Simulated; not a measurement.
# Te3W2S: one candidate of a structure search, part 2 of 3

Where does this trial cell of Te3W2S go when cell and atoms are let free?

DFT PBE, scalar-relativistic, plane waves, PAW. The steps go on from the part before.

### Step 3. Coarse relaxation

File input.yaml:

```yaml
crystal:
  lattice:
    - [5.23164755, 0.0, 0.0]
    - [-2.61582377, 4.53073968, 0.0]
    - [0.0, 0.0, 7.51326446]
  atoms:
    - { symbol: Te, position: [0.33333333, 0.66666667, 0.0] }
    - { symbol: Te, position: [0.66666667, 0.33333333, 0.0] }
    - { symbol: Te, position: [0.0, 0.0, 0.5] }
    - { symbol: W, position: [0.33333333, 0.66666667, 0.5] }
    - { symbol: W, position: [0.66666667, 0.33333333, 0.5] }
    - { symbol: S, position: [0.0, 0.0, 0.0] }
basis:
  ecutwfc: 420
kpoints:
  mp_grid: { grid: [6, 6, 2] }
hamiltonian:
  xc: pbe
scf:
  occupations: { method: gaussian, width: 0.1 }
  lower_state_search: "off"
output:
  forces: true
  stress: true
  eigenvalues: true
relax:
  adjacent_minimum: "off"
  f_tol: 0.04
  max_steps: 70
  cell: { stress_tol: 0.4 }
```

Command:

```console
> dft run input.yaml --threads 1 --pin off --max-ram 2560MiB --backend cpu --events-out ev --progress --plain --runs-dir out
```

The program printed:

```text
Warning: RAYON_NUM_THREADS=1 ignored (pool sized by the plan → 1); use --threads N
Engine: dft, aarch64-unknown-linux-gnu
Pseudopotentials: kind: paw
Pseudopotential: Te, paw, valence charge 16, recommended cutoff 420 eV (normal), Te.paw
Pseudopotential: W, paw, valence charge 14, recommended cutoff 420 eV (normal), W.paw
Pseudopotential: S, paw, valence charge 6, recommended cutoff 420 eV (normal), S.paw
Functional definition: PBE
  parameter kappa = 0.804
  parameter beta = 0.06672455060314922
  exchange = pbe_x(kappa = kappa, mu = beta*pi^2/3)
  correlation = pbe_c(beta = beta)
Crystal: 6 atoms, lattice volume = 178.089 Å³
Basis set: ecut = 420 eV, 3475 PW (Γ), exchange–correlation on 72×72×108 points (8 copies of the dense FFT grid, shifted against one another)
Bands: 50, of which v1, the nominal top of the filled ones, is band 41 counted from 1 (40 counted from 0)
Symmetry: 24 space group operations
Space group: P6/mmm (ITA 191), of the structure as read, at distance tolerance 5.6e-5 Å
k-points: 14 of 72
Non-local potential: Te, projectors of the file, l = 0: 2, l = 1: 2, l = 2: 2, l = 3: 2
Non-local potential: W, projectors of the file, l = 0: 3, l = 1: 2, l = 2: 2, l = 3: 1
Non-local potential: S, projectors of the file, l = 0: 2, l = 1: 2, l = 2: 2
PAW form: soft (Blöchl's): semilocal exchange-correlation on the pseudo side does not see the compensation charge
PAW one-centre angular grid: Te, 590 points (default); XC on 64 Gauss nodes
PAW one-centre angular grid: W, 590 points (default); XC on 64 Gauss nodes
PAW one-centre angular grid: S, 110 points (default); XC on 64 Gauss nodes
Initial density: superposition of atomic densities (neutral atoms: chi_scale 0, normalization atom), corrected by the library's trained network
Initial wavefunctions: pseudopotential atomic-orbital guess
Functional: x = pbe(κ = 0.804, μ = 0.2195149727645171), c = pbe(β = 0.06672455060314922)
SCF iter   1: F=—  HF=-42603.661461 eV  |F-HF|=—  |Δ(HF+E_count)|=         —  Δρ=5.74e-3  dr2=5.44e-2  ethr=1.77e-3  ⟨swp⟩=6.4  Hψ=2860  notcnv=0
preconditioner: auto → Kerker (q_TF=auto, 2.397 Å⁻¹)  [metal: Δε(μ)=0.023 eV  Ē_g=5.852 eV  σ=0.100 eV  W_gap=0.13  n_scr=34 (ndim 8)  ℏωp=16.7 eV  f_vac=0.000  D(μ)=6.76/eV (n_scr^D=54)]
SCF iter   2: F=—  HF=-42603.656684 eV  |F-HF|=—  |Δ(HF+E_count)|=   4.78e-3  Δρ=3.32e-3  dr2=2.23e-2  ethr=6.63e-5  ⟨swp⟩=1.5  Hψ=861  notcnv=0
SCF iter   3: F=—  HF=-42603.654578 eV  |F-HF|=—  |Δ(HF+E_count)|=   2.11e-3  Δρ=5.77e-4  dr2=1.19e-3  ethr=2.72e-5  ⟨swp⟩=2.0  Hψ=910  notcnv=0
SCF iter   4: F=—  HF=-42603.654697 eV  |F-HF|=—  |Δ(HF+E_count)|=   1.19e-4  Δρ=1.87e-4  dr2=1.11e-4  ethr=1.45e-6  ⟨swp⟩=2.0  Hψ=880  notcnv=0
SCF iter   5: F=—  HF=-42603.654724 eV  |F-HF|=—  |Δ(HF+E_count)|=   2.74e-5  Δρ=5.04e-5  dr2=7.19e-6  ethr=1.36e-7  ⟨swp⟩=2.0  Hψ=930  notcnv=0
SCF iter   6: F=—  HF=-42603.654862 eV  |F-HF|=—  |Δ(HF+E_count)|=   1.38e-4  Δρ=1.67e-5  dr2=8.30e-7  ethr=8.77e-9  ⟨swp⟩=2.0  Hψ=961  notcnv=0
SCF iter   7: F=—  HF=-42603.654863 eV  |F-HF|=—  |Δ(HF+E_count)|=   4.67e-7  Δρ=6.31e-6  dr2=1.07e-7  ethr=1.22e-10  ⟨swp⟩=10.2  Hψ=3081  notcnv=0
SCF iter   8: F=-42603.654863 eV  HF=-42603.654863 eV  |F-HF|=2.23e-9  |Δ(HF+E_count)|=   7.41e-8  Δρ=1.86e-6  dr2=8.85e-9  ethr=1.22e-10  ⟨swp⟩=4.4  Hψ=2143  notcnv=0
SCF 1 converged in 8 iterations: F = -42603.654863 eV  dr2 = 8.85e-9
relax step   1: F+E_penalty+E_count = -42603.65486294 eV  Δ(F+E_penalty+E_count) = +0.000e0 eV  max|allowed force component| = 3.701e-17 eV/Å  Δτ_max = 0.0000 Å  P = -12.434 GPa  Ω = 178.089 Å³  (8 SCF iters, dr2 threshold 1.00e-7 eV, accepted)
Crystal: 6 atoms, lattice volume = 153.985 Å³
Basis set: ecut = 420 eV, 2981 PW (Γ), exchange–correlation on 72×72×108 points (8 copies of the dense FFT grid, shifted against one another)
Initial density: handed on by an earlier stage of this run
Initial wavefunctions: those handed on with the density
iter 1 solved again at ethr=1.70e-3 eV; its pass at ethr=3.10e-3 eV (dr2=1.39e0 eV) is discarded
SCF iter   1: F=—  HF=-42605.210378 eV  |F-HF|=—  |Δ(HF+E_count)|=         —  Δρ=1.17e-2  dr2=1.39e0  ethr=1.70e-3  ⟨swp⟩=1.0  Hψ=3440  notcnv=0
preconditioner: auto → Resta (q_TF=auto, 2.456 Å⁻¹)  ε∞=8.6  [insulator: Δε(μ)=0.129 eV  Ē_g=6.533 eV  σ=0.100 eV  W_gap=0.54  n_scr=34 (ndim 8)  ℏωp=18.0 eV  f_vac=0.000  D(μ)=4.25/eV (n_scr^D=22)  ε∞_Penn≈8.6]
SCF iter   2: F=—  HF=-42605.091118 eV  |F-HF|=—  |Δ(HF+E_count)|=   1.19e-1  Δρ=4.66e-3  dr2=1.73e-1  ethr=1.69e-3  ⟨swp⟩=1.2  Hψ=705  notcnv=0
preconditioner: auto → Kerker (q_TF=auto, 2.456 Å⁻¹)  [metal: Δε(μ)=0.056 eV  Ē_g=6.571 eV  σ=0.100 eV  W_gap=0.30  n_scr=34 (ndim 8)  ℏωp=18.0 eV  f_vac=0.000  D(μ)=8.59/eV (n_scr^D=96)]
SCF iter   3: F=—  HF=-42605.074597 eV  |F-HF|=—  |Δ(HF+E_count)|=   1.65e-2  Δρ=1.90e-3  dr2=1.72e-2  ethr=2.11e-4  ⟨swp⟩=1.0  Hψ=812  notcnv=0  defer=5
SCF iter   4: F=—  HF=-42605.073565 eV  |F-HF|=—  |Δ(HF+E_count)|=   1.03e-3  Δρ=1.02e-3  dr2=6.51e-3  ethr=2.10e-5  ⟨swp⟩=1.9  Hψ=736  notcnv=0  defer=5
SCF iter   5: F=—  HF=-42605.073074 eV  |F-HF|=—  |Δ(HF+E_count)|=   4.91e-4  Δρ=4.33e-4  dr2=1.31e-3  ethr=7.94e-6  ⟨swp⟩=1.0  Hψ=670  notcnv=0  defer=5
SCF iter   6: F=—  HF=-42605.072992 eV  |F-HF|=—  |Δ(HF+E_count)|=   8.24e-5  Δρ=1.07e-4  dr2=8.04e-5  ethr=1.59e-6  ⟨swp⟩=1.1  Hψ=672  notcnv=0  defer=5
SCF iter   7: F=—  HF=-42605.073114 eV  |F-HF|=—  |Δ(HF+E_count)|=   1.23e-4  Δρ=2.90e-5  dr2=4.38e-6  ethr=9.80e-8  ⟨swp⟩=2.0  Hψ=882  notcnv=0  defer=5
SCF iter   8: F=-42605.073114 eV  HF=-42605.073114 eV  |F-HF|=2.57e-7  |Δ(HF+E_count)|=   2.88e-7  Δρ=8.45e-6  dr2=3.40e-7  ethr=7.32e-10  ⟨swp⟩=10.6  Hψ=3007  notcnv=0
SCF 2 converged in 8 iterations: F = -42605.073114 eV  dr2 = 3.40e-7
relax step   2: F+E_penalty+E_count = -42605.07311383 eV  Δ(F+E_penalty+E_count) = -1.418e0 eV  max|allowed force component| = 4.067e-17 eV/Å  Δτ_max = 0.0000 Å  P = -5.544 GPa  Ω = 153.985 Å³  energy of the carried Pulay correction = +3.719e-3 eV  (8 SCF iters, dr2 threshold 6.00e-7 eV, accepted)
Crystal: 6 atoms, lattice volume = 143.361 Å³
Basis set: ecut = 420 eV, 2813 PW (Γ), exchange–correlation on 72×72×108 points (8 copies of the dense FFT grid, shifted against one another)
iter 1 solved again at ethr=5.33e-4 eV; its pass at ethr=3.10e-3 eV (dr2=4.37e-1 eV) is discarded
SCF iter   1: F=—  HF=-42605.619108 eV  |F-HF|=—  |Δ(HF+E_count)|=         —  Δρ=7.01e-3  dr2=4.32e-1  ethr=5.33e-4  ⟨swp⟩=1.1  Hψ=3174  notcnv=0
preconditioner: auto → Kerker (q_TF=auto, 2.486 Å⁻¹)  [metal: Δε(μ)=0.025 eV  Ē_g=6.833 eV  σ=0.100 eV  W_gap=0.14  n_scr=34 (ndim 8)  ℏωp=18.6 eV  f_vac=0.000  D(μ)=6.41/eV (n_scr^D=54)]
SCF iter   2: F=—  HF=-42605.594133 eV  |F-HF|=—  |Δ(HF+E_count)|=   2.50e-2  Δρ=3.93e-3  dr2=1.48e-1  ethr=5.27e-4  ⟨swp⟩=1.0  Hψ=700  notcnv=0
SCF iter   3: F=—  HF=-42605.580802 eV  |F-HF|=—  |Δ(HF+E_count)|=   1.33e-2  Δρ=6.24e-4  dr2=1.47e-3  ethr=1.80e-4  ⟨swp⟩=1.2  Hψ=703  notcnv=0
SCF iter   4: F=—  HF=-42605.580709 eV  |F-HF|=—  |Δ(HF+E_count)|=   9.35e-5  Δρ=2.14e-4  dr2=8.22e-5  ethr=1.79e-6  ⟨swp⟩=2.1  Hψ=908  notcnv=0
SCF iter   5: F=—  HF=-42605.580810 eV  |F-HF|=—  |Δ(HF+E_count)|=   1.01e-4  Δρ=5.52e-5  dr2=5.43e-6  ethr=1.00e-7  ⟨swp⟩=2.0  Hψ=956  notcnv=0
SCF iter   6: F=—  HF=-42605.580812 eV  |F-HF|=—  |Δ(HF+E_count)|=   1.62e-6  Δρ=1.56e-5  dr2=6.16e-7  ethr=7.32e-10  ⟨swp⟩=8.2  Hψ=3057  notcnv=0
SCF iter   7: F=-42605.580812 eV  HF=-42605.580812 eV  |F-HF|=2.48e-8  |Δ(HF+E_count)|=   2.33e-8  Δρ=4.70e-6  dr2=6.43e-8  ethr=7.32e-10  ⟨swp⟩=4.2  Hψ=2182  notcnv=0
SCF 3 converged in 7 iterations: F = -42605.580812 eV  dr2 = 6.43e-8
relax step   3: F+E_penalty+E_count = -42605.58081190 eV  Δ(F+E_penalty+E_count) = -5.077e-1 eV  max|allowed force component| = 3.874e-17 eV/Å  Δτ_max = 0.0000 Å  P = -3.076 GPa  Ω = 143.361 Å³  energy of the carried Pulay correction = +5.484e-3 eV  (7 SCF iters, dr2 threshold 6.00e-7 eV, accepted)
[... 12 lines left out ...]
relax step   4: F+E_penalty+E_count = -42605.99572178 eV  Δ(F+E_penalty+E_count) = -4.149e-1 eV  max|allowed force component| = 2.011e-17 eV/Å  Δτ_max = 0.0000 Å  P = -1.762 GPa  Ω = 135.980 Å³  energy of the carried Pulay correction = +6.759e-3 eV  (7 SCF iters, dr2 threshold 6.00e-7 eV, accepted)
[... 11 lines left out ...]
relax step   5: F+E_penalty+E_count = -42606.38852625 eV  Δ(F+E_penalty+E_count) = -3.928e-1 eV  max|allowed force component| = 2.853e-17 eV/Å  Δτ_max = 0.0000 Å  P = -0.311 GPa  Ω = 129.941 Å³  energy of the carried Pulay correction = +7.835e-3 eV  (6 SCF iters, dr2 threshold 6.00e-7 eV, accepted)
[... 11 lines left out ...]
relax step   6: F+E_penalty+E_count = -42606.53505625 eV  Δ(F+E_penalty+E_count) = -1.465e-1 eV  max|allowed force component| = 4.433e-17 eV/Å  Δτ_max = 0.0000 Å  P = +0.886 GPa  Ω = 125.940 Å³  energy of the carried Pulay correction = +8.542e-3 eV  (6 SCF iters, dr2 threshold 6.00e-7 eV, accepted)
[... 12 lines left out ...]
relax step   7: F+E_penalty+E_count = -42606.55025383 eV  Δ(F+E_penalty+E_count) = -1.520e-2 eV  max|allowed force component| = 7.710e-18 eV/Å  Δτ_max = 0.0000 Å  P = -0.381 GPa  Ω = 127.722 Å³  energy of the carried Pulay correction = +8.211e-3 eV  (6 SCF iters, dr2 threshold 6.00e-7 eV, accepted)
[... 13 lines left out ...]
relax step   8: F+E_penalty+E_count = -42606.55178648 eV  Δ(F+E_penalty+E_count) = -1.533e-3 eV  max|allowed force component| = 3.445e-17 eV/Å  Δτ_max = 0.0000 Å  P = -0.026 GPa  Ω = 127.221 Å³  energy of the carried Pulay correction = +8.305e-3 eV  (6 SCF iters, dr2 threshold 6.00e-7 eV, accepted)
Basis set: ecut = 420 eV, 2521 PW (Γ), exchange–correlation on 72×72×80 points (8 copies of the dense FFT grid, shifted against one another)
Initial wavefunctions: pseudopotential atomic-orbital guess (no wavefunctions were taken with the density)
iter 1 solved again at ethr=6.48e-8 eV; its pass at ethr=3.10e-3 eV (dr2=5.31e-5 eV) is discarded
SCF iter   1: F=—  HF=-42606.546964 eV  |F-HF|=—  |Δ(HF+E_count)|=         —  Δρ=2.42e-4  dr2=9.84e-6  ethr=6.48e-8  ⟨swp⟩=3.9  Hψ=4774  notcnv=0
preconditioner: auto → Kerker (q_TF=auto, 2.536 Å⁻¹)  [metal: Δε(μ)=0.063 eV  Ē_g=7.268 eV  σ=0.100 eV  W_gap=0.32  n_scr=28 (ndim 8)  ℏωp=19.8 eV  f_vac=0.000  D(μ)=4.65/eV (n_scr^D=28)]
SCF iter   2: F=—  HF=-42606.546926 eV  |F-HF|=—  |Δ(HF+E_count)|=   3.83e-5  Δρ=1.27e-4  dr2=2.71e-6  ethr=1.20e-8  ⟨swp⟩=2.1  Hψ=945  notcnv=0
SCF iter   3: F=—  HF=-42606.546926 eV  |F-HF|=—  |Δ(HF+E_count)|=   1.95e-8  Δρ=1.92e-5  dr2=9.41e-8  ethr=3.30e-9  ⟨swp⟩=2.1  Hψ=1262  notcnv=0
iter 4 did not close the SCF: its close was put off for the readings that it lacked (scf_convergence_deferred on its scf_iter line)
SCF iter   4: F=-42606.546926 eV  HF=-42606.546926 eV  |F-HF|=9.60e-10  |Δ(HF+E_count)|=   7.48e-8  Δρ=1.76e-6  dr2=2.32e-9  ethr=1.15e-10  ⟨swp⟩=2.0  Hψ=932  notcnv=0
iter 5 did not close the SCF: its close was put off for the readings that it lacked (scf_convergence_deferred on its scf_iter line)
SCF iter   5: F=-42606.546926 eV  HF=-42606.546926 eV  |F-HF|=2.18e-11  |Δ(HF+E_count)|=  6.04e-10  Δρ=2.57e-7  dr2=9.98e-11  ethr=2.83e-12  ⟨swp⟩=2.3  Hψ=1050  notcnv=0
SCF iter   6: F=-42606.546926 eV  HF=-42606.546926 eV  |F-HF|=0.00e0  |Δ(HF+E_count)|=  7.28e-12  Δρ=6.50e-8  dr2=8.85e-12  ethr=1.00e-12  ⟨swp⟩=3.1  Hψ=2009  notcnv=0
SCF 9 converged in 6 iterations: F = -42606.546926 eV  dr2 = 8.85e-12
relax step   9: F+E_penalty+E_count = -42606.54692597 eV  Δ(F+E_penalty+E_count) = +4.861e-3 eV  max|allowed force component| = 3.445e-17 eV/Å  Δτ_max = 0.0000 Å  P = -0.037 GPa  Ω = 127.221 Å³  stress off target by 4.43e-2 GPa  SCF on the basis re-selected at this cell (its energy is not comparable with the rows above)  (6 SCF iters)
basis re-selected at this cell: Δ(F+E_penalty+E_count) = +4.861e-3 eV, ΔP = -0.011 GPa vs the last step (what re-selecting the basis moved, of the pressure what is left beyond the Pulay correction that the steps carried, after the strain that the cell walked since its last selection, with what the two solves' SCF thresholds leave and, on support functions, any second-order correction that the steps lacked; it is no measure of the basis error at this ecutwfc). The dense FFT grid was sized anew with the basis: this SCF ran on 36×36×40 points, the steps before it on 36×36×54, so part of this shift can come from that change (see relax.cell in the input reference). This SCF's stress stands 4.43e-2 GPa from its target on what of the cell is left free (relax.cell.stress_tol is 4.00e-1 GPa) and its largest allowed force component is 3.45e-17 eV/Å (relax.f_tol is 4.00e-2 eV/Å): within both
SCF converged after 6 iterations
Free energy (F): -42606.546926 eV
Harris-Foulkes:  -42606.546926 eV  (|F-HF|=0.00e0)
Internal energy: -42606.523654 eV  (E = F + TS)
E sigma→0 (E₀):  -42606.535290 eV
Entropy (-TS):   -0.023272 eV (-3.879 meV/atom)
Fermi energy:    14.787553 eV
--- Per-component energies (eV) ---
  E_band       = -864.640863
  E_kinetic    = 1547.054279
  E_local      = -4619.031852  (includes V_loc(G=0)·N_el)
  E_nonlocal   = -896.934364
  E_hartree    = 2688.441498
  E_xc         = -1001.865043
  E_vxc        = -875.351104  (∫ρ·V_xc dr)
  E_paw        = -31714.144831  (= ΣΔE_a)
  E_vpaw       = -1397.260085  (= ΣTr[D̂ρ^β])
  E_aug_tail   = -0.000675  (compensation charges beyond the density's cutoff)
  E_ewald      = -8610.042665
  E_smearing   = -0.023272  (= −TS)
  E_closure    = -0.000000  (closes the sum)
  Σ components = -42606.546926   (vs F -42606.546926, Δ=0.00e0)
--- Forces (eV/Å), atoms counted from 1 ---
  atom   1  Te     0.00000000     0.00000000    -0.00000000
  atom   2  Te    -0.00000000    -0.00000000     0.00000000
  atom   3  Te     0.00000000     0.00000000     0.00000000
  atom   4  W      0.00000000     0.00000000    -0.00000000
  atom   5  W     -0.00000000    -0.00000000     0.00000000
  atom   6  S      0.00000000    -0.00000000     0.00000000
  max |Σ_I F_I| component: 9.25e-18 eV/Å
--- Stress (GPa, compression-positive) ---
       -0.044312       0.000000      -0.000000
        0.000000      -0.044312       0.000000
       -0.000000       0.000000      -0.023231
  P = ⅓ Tr σ = -0.0373 GPa (-0.373 kbar)
--- Band table (eV; the first three rows and the last of 14) ---
  k-point 0: bands = ["-59.1756", "-59.1354", "-23.6090", "-23.5339", "-23.4995", "-23.4995", "-23.2022", "-23.2022", "-23.1450", "-23.1450", "-23.1297", "-23.1297", "-23.0739", "-23.0473", "-23.0473", "-23.0301", "-23.0301", "-23.0085", "-22.9971", "-22.9971", "-22.9387", "-22.9387", "-22.9386", "-0.7718", "2.4249", "3.7937", "5.0920", "8.0310", "9.0601", "9.0601", "9.5155", "9.5155", "10.7526", "10.7526", "11.8901", "13.2194", "13.2194", "13.3678", "13.6518", "14.2597", "14.2597", "14.2872", "15.0122", "15.0122", "15.9426", "16.7687", "19.0489", "19.0489", "19.3359", "19.3359"]
  k-point 1: bands = ["-59.1756", "-59.1354", "-23.6411", "-23.5664", "-23.5009", "-23.5009", "-23.2022", "-23.2022", "-23.1448", "-23.1448", "-23.1340", "-23.1340", "-23.0738", "-23.0472", "-23.0472", "-23.0290", "-23.0290", "-22.9929", "-22.9929", "-22.9743", "-22.9382", "-22.9382", "-22.9036", "-0.5310", "2.0066", "3.6572", "5.3778", "8.6197", "9.3271", "9.3271", "9.6118", "9.6118", "9.8864", "9.8864", "11.3253", "12.0247", "12.3649", "14.0062", "14.0062", "14.2301", "14.2304", "14.2304", "15.4873", "15.4873", "18.0089", "18.0089", "19.1137", "19.3256", "19.3256", "19.4851"]
  k-point 2: bands = ["-59.1733", "-59.1378", "-23.6051", "-23.5383", "-23.4956", "-23.4696", "-23.2099", "-23.2049", "-23.1823", "-23.1455", "-23.1425", "-23.1365", "-23.0535", "-23.0474", "-23.0468", "-23.0306", "-23.0283", "-23.0021", "-22.9988", "-22.9965", "-22.9414", "-22.9380", "-22.9303", "-0.5726", "2.4355", "3.5927", "4.5342", "8.1665", "8.3411", "8.8754", "9.8551", "10.1110", "11.3772", "11.5728", "11.5897", "12.7070", "13.0336", "13.8931", "13.9581", "14.1765", "14.3273", "14.5876", "15.2310", "15.2990", "15.8594", "17.0537", "17.4763", "17.7891", "17.9195", "18.6120"]
  k-point 13: bands = ["-59.1555", "-59.1555", "-23.6049", "-23.6049", "-23.5235", "-23.3115", "-23.3115", "-23.2390", "-23.1792", "-23.1792", "-23.1072", "-23.0921", "-23.0516", "-23.0463", "-23.0463", "-23.0290", "-23.0121", "-23.0121", "-22.9883", "-22.9697", "-22.9697", "-22.9325", "-22.9325", "1.2503", "2.1731", "2.1731", "2.5405", "8.5730", "8.5730", "9.7836", "10.7375", "10.7375", "10.9444", "10.9444", "11.8760", "12.0003", "13.1677", "13.1677", "13.3457", "14.1264", "14.1264", "15.5610", "15.8447", "16.2981", "16.2981", "17.6690", "18.3594", "18.6261", "19.1793", "19.1793"]
--- Relaxed structure (8 steps of the walk, 8 accepted, 1 SCFs on fresh bases) ---
  F+E_penalty+E_count = -42606.54692597 eV   max|allowed force component| = 3.445e-17 eV/Å   (the final SCF, on the basis selected at the relaxed cell)
  cell:  # Å, volume = 127.2211 Å³
    - [5.037129175902758, -2.779418849890707e-9, -1.4924013370115605e-34]
    - [-2.5185645855443317, 4.362281829865272, -1.3217312868232693e-34]
    - [-2.2718606672954405e-33, -3.429223648747835e-34, 5.789783476181186]
  atoms:
    - { symbol: Te, position: [0.3333333333333333, 0.6666666666666667, 3.190309092101449e-35] }
    - { symbol: Te, position: [0.6666666666666667, 0.3333333333333333, 5.540067698036327e-35] }
    - { symbol: Te, position: [-2.297334291992717e-34, -4.870716238983834e-35, 0.49999999999999994] }
    - { symbol: W, position: [0.3333333333333333, 0.6666666666666667, 0.49999999999999994] }
    - { symbol: W, position: [0.6666666666666667, 0.3333333333333333, 0.49999999999999994] }
    - { symbol: S, position: [3.6929795566242533e-34, 5.224950155101353e-35, -4.7810133377621445e-35] }
```

Wall time 69 s (1 thread of Arm Neoverse V2, shared host); peak memory 0.46 GiB.

The steps of the relaxation:

| step | energy from step 1 (eV/cell) | largest force component (eV/Å) | pressure (GPa) | volume (Å³) |
| --- | --- | --- | --- | --- |
| 1 | 0.0000 | 0.0000 | -12.43 | 178.09 |
| 2 | -1.4183 | 0.0000 | -5.54 | 153.99 |
| 3 | -1.9259 | 0.0000 | -3.08 | 143.36 |
| 4 | -2.3409 | 0.0000 | -1.76 | 135.98 |
| 5 | -2.7337 | 0.0000 | -0.31 | 129.94 |
| 6 | -2.8802 | 0.0000 | 0.89 | 125.94 |
| 7 | -2.8954 | 0.0000 | -0.38 | 127.72 |
| 8 | -2.8969 | 0.0000 | -0.03 | 127.22 |
| 9 | -2.8921 | 0.0000 | -0.04 | 127.22 |

Step 1 is the start. Step 9 repeats the geometry before it on a plane-wave basis chosen anew for that cell, so its energy need not be comparable with the rows above.

|  | before | after | change |
| --- | --- | --- | --- |
| a (Å) | 5.232 | 5.037 | -3.7 % |
| b (Å) | 5.232 | 5.037 | -3.7 % |
| c (Å) | 7.513 | 5.790 | -22.9 % |
| volume (Å³/atom) | 29.68 | 21.20 | -28.6 % |
| shortest distance (Å) | 3.020 | 2.895 | -4.2 % |
| space group (0.01 Å) | P6/mmm | P6/mmm | same |

The run keeps the 24 symmetry operations of the start, so it could not have lowered the symmetry.

### Step 4. Coarse relaxation, continued

The end of the coarse run is made exact in the group found at a tolerance of 0.06 Å and reduced to its primitive cell.

File input.yaml:

```yaml
crystal:
  lattice:
    - [5.0371291759, 0.0, 0.0]
    - [-2.518564588, 4.3622818285, 0.0]
    - [0.0, 0.0, 5.7897834762]
  atoms:
    - { symbol: Te, position: [0.3333333333, 0.6666666667, 0.0] }
    - { symbol: Te, position: [0.6666666667, 0.3333333333, 0.0] }
    - { symbol: Te, position: [0.0, 0.0, 0.5] }
    - { symbol: W, position: [0.3333333333, 0.6666666667, 0.5] }
    - { symbol: W, position: [0.6666666667, 0.3333333333, 0.5] }
    - { symbol: S, position: [0.0, 0.0, 0.0] }
basis:
  ecutwfc: 420
kpoints:
  mp_grid: { grid: [6, 6, 4] }
hamiltonian:
  xc: pbe
scf:
  occupations: { method: gaussian, width: 0.1 }
  lower_state_search: "off"
output:
  forces: true
  stress: true
  eigenvalues: true
relax:
  adjacent_minimum: "off"
  f_tol: 0.04
  max_steps: 70
  cell: { stress_tol: 0.4 }
```

Command:

```console
> dft run input.yaml --threads 1 --pin off --max-ram 2560MiB --backend cpu --events-out ev --progress --plain --runs-dir out
```

The program printed, cut to the lines that bear on the results:

```text
[...]
relax step   5: F+E_penalty+E_count = -42606.62354434 eV  Δ(F+E_penalty+E_count) = +2.858e-4 eV  max|allowed force component| = 1.311e-17 eV/Å  Δτ_max = 0.0000 Å  P = -0.001 GPa  Ω = 125.951 Å³  stress off target by 3.50e-1 GPa  SCF on the basis re-selected at this cell (its energy is not [...]
SCF converged after 7 iterations
Free energy (F): -42606.623544 eV
[...]
E sigma→0 (E₀):  -42606.614454 eV
[...]
    - [0.0, 0.0, 5.70181670921559]
  atoms:
    - { symbol: Te, position: [0.3333333333333333, 0.6666666666666666, 0.0] }
    - { symbol: Te, position: [0.6666666666666666, 0.33333333333333326, 0.0] }
    - { symbol: Te, position: [2.76477405294252e-35, 3.6178143810164683e-35, 0.5] }
    - { symbol: W, position: [0.3333333333333333, 0.6666666666666666, 0.5] }
    - { symbol: W, position: [0.6666666666666666, 0.33333333333333326, 0.5] }
    - { symbol: S, position: [-7.171950582656587e-36, -7.971455415791851e-36, 0.0] }
```

Run time: 43 s. Hardware: 1 thread of Arm Neoverse V2, shared host; peak memory 0.44 GiB.

[end of part 2 of 3]
